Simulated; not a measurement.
# MnGa17N18: the cost of one run

Computed with an electronic-structure code (DFT LDA, scalar-relativistic, plane waves, PAW, unless a step's input says otherwise).

9 further runs of the same task are left out: 9 set aside as unsound or not needed.

## 1. The starting structure

It takes space group P6_3mc (No. 186, hexagonal). The conventional cell has a = 3.152 Å, b = 3.152 Å, c = 5.138 Å, α = 90.00°, β = 90.00°, γ = 120.00°. Ga (site symmetry 3m) has 4 N at 1.93 Å as nearest neighbours. N (site symmetry 3m) is surrounded by 4 Ga at 1.93 Å.

Structure file:

```
Ga N
1.0
     3.15180    0.00000    0.00000
    -1.57590    2.72954    0.00000
     0.00000    0.00000    5.13848
Ga N
2 2
Direct
  0.66667 0.33333 0.49930
  0.33333 0.66667 0.99930
  0.66667 0.33333 0.87570
  0.33333 0.66667 0.37570
```

It goes back to an entry of the Materials Project.

It is the result of an earlier relaxation at this level (volume 11.05 Å³/atom; gap on the mesh: 2.13 eV).

The host's static dielectric tensor, from an earlier linear-response run, has a mean of 10.02.

The perfect supercell (rows 1 -1 1; 1 2 1; -2 -1 1 in vectors of this cell) comes from an earlier run at this level (36 atoms, E(σ→0) -73477.6860 eV, gap 3.45 eV on its own mesh).

## 2. Setting up the defect

The atom at (0.611, 0.278, 0.611) of the supercell is replaced. A small random displacement (spread 0.06 Å) lets the symmetry of the site break.

## 3. Relaxing the defect, charge 0

Contents of input.yaml:

```yaml
crystal:
  lattice:
    - [4.7276984762, -2.7295379879, 5.1384824027]
    - [0.0, 5.4590759758, 5.1384824027]
    - [-4.7276984762, -2.7295379879, 5.1384824027]
  atoms:
    - { symbol: Mn, position: [0.6275081086, 0.2738645319, 0.613599149], spin: 4.0 }
    - { symbol: Ga, position: [0.2775436551, 0.6108769884, 0.6108769884] }
    - { symbol: Ga, position: [0.9442103218, 0.2775436551, 0.2775436551] }
    - { symbol: Ga, position: [0.2775436551, 0.2775436551, 0.9442103218] }
    - { symbol: Ga, position: [0.6108769884, 0.6108769884, 0.2775436551] }
    - { symbol: Ga, position: [0.9442103218, 0.9442103218, 0.6108769884] }
    - { symbol: Ga, position: [0.2775436551, 0.9442103218, 0.2775436551] }
    - { symbol: Ga, position: [0.9442103218, 0.6108769884, 0.9442103218] }
    - { symbol: Ga, position: [0.6108769884, 0.9442103218, 0.9442103218] }
    - { symbol: Ga, position: [0.5553214329, 0.5553214329, 0.8886547662] }
    - { symbol: Ga, position: [0.2219880995, 0.8886547662, 0.8886547662] }
    - { symbol: Ga, position: [0.8886547662, 0.5553214329, 0.5553214329] }
    - { symbol: Ga, position: [0.2219880995, 0.5553214329, 0.2219880995] }
    - { symbol: Ga, position: [0.5553214329, 0.8886547662, 0.5553214329] }
    - { symbol: Ga, position: [0.8886547662, 0.2219880995, 0.8886547662] }
    - { symbol: Ga, position: [0.2219880995, 0.2219880995, 0.5553214329] }
    - { symbol: Ga, position: [0.8886547662, 0.8886547662, 0.2219880995] }
    - { symbol: Ga, position: [0.5553214329, 0.2219880995, 0.2219880995] }
    - { symbol: "N", position: [0.7585976955, 0.4004704011, 0.7221509625] }
    - { symbol: "N", position: [0.4030119005, 0.7363452338, 0.7363452338] }
    - { symbol: "N", position: [0.0696785671, 0.4030119005, 0.4030119005] }
    - { symbol: "N", position: [0.4030119005, 0.4030119005, 0.0696785671] }
    - { symbol: "N", position: [0.7363452338, 0.7363452338, 0.4030119005] }
    - { symbol: "N", position: [0.0696785671, 0.0696785671, 0.7363452338] }
    - { symbol: "N", position: [0.4030119005, 0.0696785671, 0.4030119005] }
    - { symbol: "N", position: [0.0696785671, 0.7363452338, 0.0696785671] }
    - { symbol: "N", position: [0.7363452338, 0.0696785671, 0.0696785671] }
    - { symbol: "N", position: [0.3538978264, 0.3434069919, 0.6812284186] }
    - { symbol: "N", position: [0.0141230116, 0.6807896782, 0.6807896782] }
    - { symbol: "N", position: [0.6612648463, 0.3470013667, 0.349515829] }
    - { symbol: "N", position: [0.0141230116, 0.3474563449, 0.0141230116] }
    - { symbol: "N", position: [0.3474563449, 0.6807896782, 0.3474563449] }
    - { symbol: "N", position: [0.6781217468, 0.010101139, 0.6780566782] }
    - { symbol: "N", position: [0.0141230116, 0.0141230116, 0.3474563449] }
    - { symbol: "N", position: [0.6807896782, 0.6807896782, 0.0141230116] }
    - { symbol: "N", position: [0.3474563449, 0.0141230116, 0.0141230116] }
  host:
    lattice:
      - [3.1517989841, 0.0, 0.0]
      - [-1.5758994921, 2.7295379879, 0.0]
      - [0.0, 0.0, 5.1384824027]
    atoms:
      - { symbol: Ga, position: [0.6666666667, 0.3333333333, 0.4992976319] }
      - { symbol: Ga, position: [0.3333333333, 0.6666666667, 0.9992976319] }
      - { symbol: "N", position: [0.6666666667, 0.3333333333, 0.8757023681] }
      - { symbol: "N", position: [0.3333333333, 0.6666666667, 0.3757023681] }
basis:
  ecutwfc: 420
  xc_grid: 2
kpoints:
  mp_grid: { grid: [2, 2, 2], shift: [0.5, 0.5, 0.5] }
hamiltonian:
  xc: lda
scf:
  occupations: { method: gaussian, width: 0.01 }
output:
  forces: true
  stress: false
  eigenvalues: true
  populations: true
  charged_corrections:
    defect_position: [0.61087699, 0.27754366, 0.61087699]
    epsilon: [[9.6936, 0.0, 0.0], [0.0, 9.6936, 0.0], [0.0, 0.0, 10.6831]]
  write_density: true
  write_potential: true
  elf: true
  volumetric_format: npy
magnetization:
  spin_polarized: true
relax:
  adjacent_minimum: "off"
  f_tol: 0.025
  max_steps: 45
```

Run with:

```console
> dft run input.yaml --threads 4 --pin off --max-ram 8192MiB --backend cpu --events-out ev --progress --plain --runs-dir out
```

What time and memory should one allow on 4 threads of AMD EPYC (Zen 3), shared host?

About 6.6 min, with a peak of 1.9 GiB.
